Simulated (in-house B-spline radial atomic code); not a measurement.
# Mc²⁷⁺: excited configurations

Wanted: excitation energies of Mc²⁷⁺ as differences of total energies (ΔSCF).

The numbers are computed with in-house B-spline radial atomic code version 1 (Dirac-Hartree-Fock, average of configuration, Fermi nucleus, basis-set limit), except any that are marked as measured or tabulated.

## (1) The system

```
element       : moscovium (Z = 115)
charge        : +27
electrons     : 88
configuration : [Xe] 4f14 5d10 5f8 6s2
Hamiltonian   : Dirac-Coulomb
nucleus       : Fermi, rms radius 6.104 fm
```

The outer shells:

[Xe] 4f14 5d10 5f8 6s2
```
[Xe] core
4f [↑↓][↑↓][↑↓][↑↓][↑↓][↑↓][↑↓]
5d [↑↓][↑↓][↑↓][↑↓][↑↓]
5f [↑↓][↑ ][↑ ][↑ ][↑ ][↑ ][↑ ]
6s [↑↓]
```

The boxes only draw the lowest term's filling; these runs average over all states of the configuration.

The configuration is taken from the isoelectronic series, and need not be the lowest at this charge.

Settings, as recorded:

```ini
Z = 115
electrons = 88.0
configuration = [Xe] 4f14 5d10 5f8 6s2
hamiltonian = dirac
method = hf
spin_polarised = False
nucleus = fermi
rms_radius = 6.103572572549927
mass_number = 290
atomic_mass = 290.196235
speed_of_light = 137.035999084
```

This reference run was done before. Its total energy is -50661.243644 hartree, and its levels are (the highest eight at most):

```csv
orbital,occupation,energy (eV),<r> (bohr)
5s1/2,2,-1599.27,0.4269
5p1/2,2,-1476.02,0.4323
5p3/2,4,-1203.84,0.5085
5d3/2,4,-1018.57,0.5259
5d5/2,6,-978.57,0.5467
6s1/2,2,-765.32,0.7720
5f5/2,3.42857,-757.61,0.5808
5f7/2,4.57143,-748.04,0.5906
```

## (2) Run with [Xe] 4f14 5d10 5f7 6s2 10g1

The settings differ from step 1 so:

```diff
@@ -2,3 +2,3 @@
 electrons = 88.0
-configuration = [Xe] 4f14 5d10 5f8 6s2
+configuration = [Xe] 4f14 5d10 5f7 6s2 10g1
 hamiltonian = dirac
```

From the run's result record (rounded, not every field):

```text
{
  "status": "converged",
  "scf [iteration, energy, orbital gradient]": [
    [1, -50552.2133471, 4.59],
    [2, -50629.5935312, 0.995],
    [3, -50637.1606163, 0.334],
    [4, -50637.9088082, 0.12],
    [5, -50637.9878457, 0.0368],
    [6, -50637.998558, 0.00519],
    [7, -50637.998653, 7.43e-05],
    [8, -50637.998653, 3.58e-06],
    [9, -50637.998653, 1.42e-07]
  ],
  "energy [hartree]": {"total": -50637.998653, "kinetic": 74693.2353492, "nuclear": -140097.168385, "coulomb": 15444.2640395, "exact_exchange": -678.329656936},
  "breit [hartree]": {"gaunt": 98.51571, "retardation": -9.847636, "frequency_dependence": -2.861139},
  "qed [hartree]": {"uehling": -38.02522, "wichmann_kroll": 2.432826},
  "recoil [hartree]": 0.04433466,
  "orbitals [hartree, bohr; first row names the columns]": [
    ["name", "occ", "eps", "<r>"],
    ["1s1/2", 2.0, -7634.8968, 0.0093173],
    ["2s1/2", 2.0, -1602.7163, 0.038162],
    ["2p1/2", 2.0, -1563.8683, 0.029335],
    ["2p3/2", 4.0, -1098.8051, 0.043263],
    ["3s1/2", 2.0, -456.15153, 0.10163],
    ["3p1/2", 2.0, -436.84824, 0.093665],
    ["3p3/2", 4.0, -323.05279, 0.11837],
    ["3d3/2", 4.0, -292.72951, 0.10085],
    ["3d5/2", 6.0, -274.0873, 0.10745],
    ["4s1/2", 2.0, -152.97172, 0.21793],
    ["4p1/2", 2.0, -143.34888, 0.21317],
    ["4p3/2", 4.0, -110.19423, 0.25674],
    ["4d3/2", 4.0, -95.216165, 0.24773],
    ["4d5/2", 6.0, -89.987718, 0.25911],
    ["5s1/2", 2.0, -59.986035, 0.42614],
    ["5p1/2", 2.0, -55.446547, 0.43134],
    ["5p3/2", 4.0, -45.378349, 0.5067],
    ["4f5/2", 6.0, -70.42932, 0.23815],
    ["4f7/2", 8.0, -68.890679, 0.24341],
    ["5d3/2", 4.0, -38.536005, 0.52341],
    ["5d5/2", 6.0, -37.049284, 0.54391],
    ["5f5/2", 3.0, -28.933699, 0.57569],
    ["5f7/2", 4.0, -28.574651, 0.58523],
    ["6s1/2", 2.0, -29.032588, 0.7658],
    ["10g7/2", 0.44444, -4.3377893, 4.4779],
    ["10g9/2", 0.55556, -4.3327566, 4.4834]
  ],
  "sum_r [bohr^k]": {"-1": 1219.417, "1": 29.22921, "2": 34.29189},
  "energy_minus_base [hartree]": 23.2449906
}
```

Run time: 6 s. Hardware: 1 thread, shared host.

energy_minus_base is the energy less that of the reference run.

## (3) [Xe] 4f14 5d10 5f7 6s2 10d1

The settings differ from step 2 so:

```diff
@@ -2,3 +2,3 @@
 electrons = 88.0
-configuration = [Xe] 4f14 5d10 5f7 6s2 10g1
+configuration = [Xe] 4f14 5d10 5f7 6s2 10d1
 hamiltonian = dirac
```

Main fields:

```text
{
  "status": "converged",
  "scf [iteration, energy, orbital gradient]": [
    [1, -50553.3978573, 4.59],
    [2, -50630.4050304, 0.998],
    [3, -50638.1977608, 0.332],
    [4, -50638.9612559, 0.118],
    [5, -50639.0406387, 0.0366],
    [6, -50639.0516635, 0.00532],
    [7, -50639.0517656, 7.15e-05],
    [8, -50639.0517656, 3.11e-06],
    [9, -50639.0517656, 1.64e-07]
  ],
  "energy [hartree]": {"total": -50639.0517656, "kinetic": 74694.3895119, "nuclear": -140102.404546, "coulomb": 15447.3037303, "exact_exchange": -678.340462041},
  "breit [hartree]": {"gaunt": 98.5182, "retardation": -9.84803, "frequency_dependence": -2.861155},
  "qed [hartree]": {"uehling": -38.02518, "wichmann_kroll": 2.432824},
  "recoil [hartree]": 0.04433653,
  "orbitals [hartree, bohr; first row names the columns]": [
    ["name", "occ", "eps", "<r>"],
    ["1s1/2", 2.0, -7634.851, 0.0093173],
    ["2s1/2", 2.0, -1602.672, 0.038162],
    ["2p1/2", 2.0, -1563.8235, 0.029335],
    ["2p3/2", 4.0, -1098.7613, 0.043263],
    ["3s1/2", 2.0, -456.11332, 0.10163],
    ["3p1/2", 2.0, -436.80936, 0.093665],
    ["3p3/2", 4.0, -323.01591, 0.11837],
    ["3d3/2", 4.0, -292.69128, 0.10085],
    ["3d5/2", 6.0, -274.04963, 0.10745],
    ["4s1/2", 2.0, -152.93983, 0.21793],
    ["4p1/2", 2.0, -143.31681, 0.21317],
    ["4p3/2", 4.0, -110.16273, 0.25674],
    ["4d3/2", 4.0, -95.184493, 0.24773],
    ["4d5/2", 6.0, -89.956187, 0.25911],
    ["5s1/2", 2.0, -59.954495, 0.42613],
    ["5p1/2", 2.0, -55.414979, 0.43133],
    ["5p3/2", 4.0, -45.345865, 0.50669],
    ["4f5/2", 6.0, -70.396987, 0.23815],
    ["4f7/2", 8.0, -68.858456, 0.24342],
    ["5d3/2", 4.0, -38.503485, 0.52338],
    ["5d5/2", 6.0, -37.01663, 0.54389],
    ["5f5/2", 3.0, -28.900476, 0.57566],
    ["5f7/2", 4.0, -28.541382, 0.5852],
    ["6s1/2", 2.0, -28.999166, 0.76576],
    ["10d3/2", 0.4, -5.4294997, 3.781],
    ["10d5/2", 0.6, -5.3604628, 3.8306]
  ],
  "sum_r [bohr^k]": {"-1": 1219.463, "1": 28.55852, "2": 27.82616},
  "energy_minus_base [hartree]": 22.191878
}
```

Wall time 2.9 s (1 thread, shared host).

## (4) Configuration [Xe] 4f14 5d10 5f7 6s2 6p1

The settings differ from step 3 so:

```diff
@@ -2,3 +2,3 @@
 electrons = 88.0
-configuration = [Xe] 4f14 5d10 5f7 6s2 10d1
+configuration = [Xe] 4f14 5d10 5f7 6s2 6p1
 hamiltonian = dirac
```

Main fields:

```text
{
  "status": "converged",
  "scf [iteration, energy, orbital gradient]": [
    [1, -50573.4691814, 4.67],
    [2, -50648.8208656, 1.09],
    [3, -50656.9962517, 0.358],
    [4, -50657.7788247, 0.124],
    [5, -50657.8576147, 0.0377],
    [6, -50657.8690246, 0.00562],
    [7, -50657.8691456, 9.44e-05],
    [8, -50657.8691456, 4.28e-06],
    [9, -50657.8691456, 2.55e-07]
  ],
  "energy [hartree]": {"total": -50657.8691456, "kinetic": 74718.2326547, "nuclear": -140220.370744, "coulomb": 15523.3190145, "exact_exchange": -679.050071273},
  "breit [hartree]": {"gaunt": 98.55595, "retardation": -9.853345, "frequency_dependence": -2.863173},
  "qed [hartree]": {"uehling": -38.02643, "wichmann_kroll": 2.432948},
  "recoil [hartree]": 0.04433008,
  "orbitals [hartree, bohr; first row names the columns]": [
    ["name", "occ", "eps", "<r>"],
    ["1s1/2", 2.0, -7633.8456, 0.0093173],
    ["2s1/2", 2.0, -1601.7184, 0.038162],
    ["2p1/2", 2.0, -1562.862, 0.029335],
    ["2p3/2", 4.0, -1097.8157, 0.043263],
    ["3s1/2", 2.0, -455.19967, 0.10163],
    ["3p1/2", 2.0, -435.89475, 0.093667],
    ["3p3/2", 4.0, -322.10866, 0.11838],
    ["3d3/2", 4.0, -291.77585, 0.10085],
    ["3d5/2", 6.0, -273.13646, 0.10746],
    ["4s1/2", 2.0, -152.05862, 0.21795],
    ["4p1/2", 2.0, -142.43622, 0.21319],
    ["4p3/2", 4.0, -109.29171, 0.25678],
    ["4d3/2", 4.0, -94.3067, 0.24779],
    ["4d5/2", 6.0, -89.080718, 0.25918],
    ["5s1/2", 2.0, -59.131244, 0.42632],
    ["5p1/2", 2.0, -54.594942, 0.43156],
    ["5p3/2", 4.0, -44.54639, 0.50736],
    ["4f5/2", 6.0, -69.51643, 0.23824],
    ["4f7/2", 8.0, -67.978799, 0.2435],
    ["5d3/2", 4.0, -37.704474, 0.52457],
    ["5d5/2", 6.0, -36.221393, 0.54514],
    ["5f5/2", 3.0, -28.117002, 0.57799],
    ["5f7/2", 4.0, -27.758799, 0.58762],
    ["6s1/2", 2.0, -28.376584, 0.7698],
    ["6p1/2", 0.33333, -26.537119, 0.79225],
    ["6p3/2", 0.66667, -23.060888, 0.90808]
  ],
  "sum_r [bohr^k]": {"-1": 1220.489, "1": 25.65981, "2": 12.54056},
  "energy_minus_base [hartree]": 3.37449797
}
```

Wall time 2.5 s (1 thread, shared host).

## (5) Configuration [Xe] 4f14 5d9 5f8 6s2 7s1

The settings differ from step 4 so:

```diff
@@ -2,3 +2,3 @@
 electrons = 88.0
-configuration = [Xe] 4f14 5d10 5f7 6s2 6p1
+configuration = [Xe] 4f14 5d9 5f8 6s2 7s1
 hamiltonian = dirac
```

Main fields:

```text
{
  "status": "converged",
  "scf [iteration, energy, orbital gradient]": [
    [1, -50556.0312869, 4.6],
    [2, -50632.9405981, 1.13],
    [3, -50641.0863483, 0.358],
    [4, -50641.8703708, 0.121],
    [5, -50641.9501187, 0.0396],
    [6, -50641.9615183, 0.00508],
    [7, -50641.9616062, 4.43e-05],
    [8, -50641.9616062, 4.74e-06],
    [9, -50641.9616062, 7.36e-08]
  ],
  "energy [hartree]": {"total": -50641.9616062, "kinetic": 74702.3574149, "nuclear": -140154.397105, "coulomb": 15487.2036585, "exact_exchange": -677.125574563},
  "breit [hartree]": {"gaunt": 98.49911, "retardation": -9.844649, "frequency_dependence": -2.860187},
  "qed [hartree]": {"uehling": -38.0352, "wichmann_kroll": 2.433397},
  "recoil [hartree]": 0.04435409,
  "orbitals [hartree, bohr; first row names the columns]": [
    ["name", "occ", "eps", "<r>"],
    ["1s1/2", 2.0, -7634.466, 0.0093173],
    ["2s1/2", 2.0, -1602.2847, 0.038161],
    ["2p1/2", 2.0, -1563.4377, 0.029335],
    ["2p3/2", 4.0, -1098.3607, 0.043261],
    ["3s1/2", 2.0, -455.64786, 0.10162],
    ["3p1/2", 2.0, -436.34642, 0.093661],
    ["3p3/2", 4.0, -322.54097, 0.11837],
    ["3d3/2", 4.0, -292.22508, 0.10085],
    ["3d5/2", 6.0, -273.57856, 0.10745],
    ["4s1/2", 2.0, -152.4598, 0.21793],
    ["4p1/2", 2.0, -142.82907, 0.21319],
    ["4p3/2", 4.0, -109.68305, 0.25675],
    ["4d3/2", 4.0, -94.695025, 0.24802],
    ["4d5/2", 6.0, -89.467645, 0.25945],
    ["5s1/2", 2.0, -59.453861, 0.42592],
    ["5p1/2", 2.0, -54.891873, 0.43118],
    ["5p3/2", 4.0, -44.817237, 0.50676],
    ["4f5/2", 6.0, -69.918396, 0.23815],
    ["4f7/2", 8.0, -68.380275, 0.24342],
    ["5d3/2", 3.6, -38.046076, 0.5232],
    ["5d5/2", 5.4, -36.562395, 0.54365],
    ["5f5/2", 3.4286, -28.385286, 0.57615],
    ["5f7/2", 4.5714, -28.026252, 0.5857],
    ["6s1/2", 2.0, -28.546935, 0.76635],
    ["7s1/2", 1.0, -17.193419, 1.2467]
  ],
  "sum_r [bohr^k]": {"-1": 1219.915, "1": 26.04581, "2": 13.42764},
  "energy_minus_base [hartree]": 19.2820374
}
```

It took 2.4 s on 1 thread, shared host.

## (6) [Xe] 4f14 5d9 5f8 6s2 8s1

The settings differ from step 5 so:

```diff
@@ -2,3 +2,3 @@
 electrons = 88.0
-configuration = [Xe] 4f14 5d9 5f8 6s2 7s1
+configuration = [Xe] 4f14 5d9 5f8 6s2 8s1
 hamiltonian = dirac
```

Main fields:

```text
{
  "status": "converged",
  "scf [iteration, energy, orbital gradient]": [
    [1, -50550.1078659, 4.61],
    [2, -50627.4996701, 1.13],
    [3, -50635.563125, 0.359],
    [4, -50636.3446146, 0.118],
    [5, -50636.4248603, 0.0398],
    [6, -50636.4361953, 0.00505],
    [7, -50636.4362814, 4.36e-05],
    [8, -50636.4362814, 3.86e-06],
    [9, -50636.4362814, 4.97e-08]
  ],
  "energy [hartree]": {"total": -50636.4362814, "kinetic": 74693.960603, "nuclear": -140118.688164, "coulomb": 15465.2635615, "exact_exchange": -676.972281759},
  "breit [hartree]": {"gaunt": 98.49076, "retardation": -9.843546, "frequency_dependence": -2.860428},
  "qed [hartree]": {"uehling": -38.03115, "wichmann_kroll": 2.433167},
  "recoil [hartree]": 0.04434771,
  "orbitals [hartree, bohr; first row names the columns]": [
    ["name", "occ", "eps", "<r>"],
    ["1s1/2", 2.0, -7634.7497, 0.0093173],
    ["2s1/2", 2.0, -1602.555, 0.038161],
    ["2p1/2", 2.0, -1563.7126, 0.029334],
    ["2p3/2", 4.0, -1098.6315, 0.043261],
    ["3s1/2", 2.0, -455.90909, 0.10162],
    ["3p1/2", 2.0, -436.61058, 0.09366],
    ["3p3/2", 4.0, -322.80289, 0.11837],
    ["3d3/2", 4.0, -292.48869, 0.10085],
    ["3d5/2", 6.0, -273.8416, 0.10745],
    ["4s1/2", 2.0, -152.71237, 0.21793],
    ["4p1/2", 2.0, -143.08453, 0.21318],
    ["4p3/2", 4.0, -109.93546, 0.25674],
    ["4d3/2", 4.0, -94.948737, 0.24801],
    ["4d5/2", 6.0, -89.72059, 0.25943],
    ["5s1/2", 2.0, -59.690242, 0.42589],
    ["5p1/2", 2.0, -55.131975, 0.4311],
    ["5p3/2", 4.0, -45.050607, 0.50658],
    ["4f5/2", 6.0, -70.172865, 0.23813],
    ["4f7/2", 8.0, -68.634437, 0.24339],
    ["5d3/2", 3.6, -38.279323, 0.52296],
    ["5d5/2", 5.4, -36.793783, 0.54338],
    ["5f5/2", 3.4286, -28.614695, 0.57564],
    ["5f7/2", 4.5714, -28.254835, 0.58516],
    ["6s1/2", 2.0, -28.742351, 0.76564],
    ["8s1/2", 1.0, -11.666182, 1.8204]
  ],
  "sum_r [bohr^k]": {"-1": 1219.605, "1": 26.61004, "2": 15.36823},
  "energy_minus_base [hartree]": 24.8073622
}
```

Run time: 3 s. Hardware: 1 thread, shared host.

## (7) Energies above the reference

| net move | configuration | energy above the reference (eV) | largest <r> (bohr) |
| --- | --- | --- | --- |
| 5f → 6p | [Xe] 4f14 5d10 5f7 6s2 6p1 | 91.825 | 0.908 |
| 5d → 7s | [Xe] 4f14 5d9 5f8 6s2 7s1 | 524.69 | 1.25 |
| 5f → 10d | [Xe] 4f14 5d10 5f7 6s2 10d1 | 603.87 | 3.83 |
| 5f → 10g | [Xe] 4f14 5d10 5f7 6s2 10g1 | 632.53 | 4.48 |
| 5d → 8s | [Xe] 4f14 5d9 5f8 6s2 8s1 | 675.04 | 1.82 |

Quantum defects of the promoted electron, δ = n − ζ/√(−2ε) with ζ = 28 and ε its orbital energy in hartree:

| promotion | δ |
| --- | --- |
| 5d → 7s | 2.225 |
| 5f → 10d | 1.470 |
| 5f → 10g | 0.491 |
| 5d → 8s | 2.203 |

**Reading.** The energies run from 91.825 eV (5f → 6p) to 675.04 eV (5d → 8s). These are averages over configurations, without correlation, not spectroscopic levels.
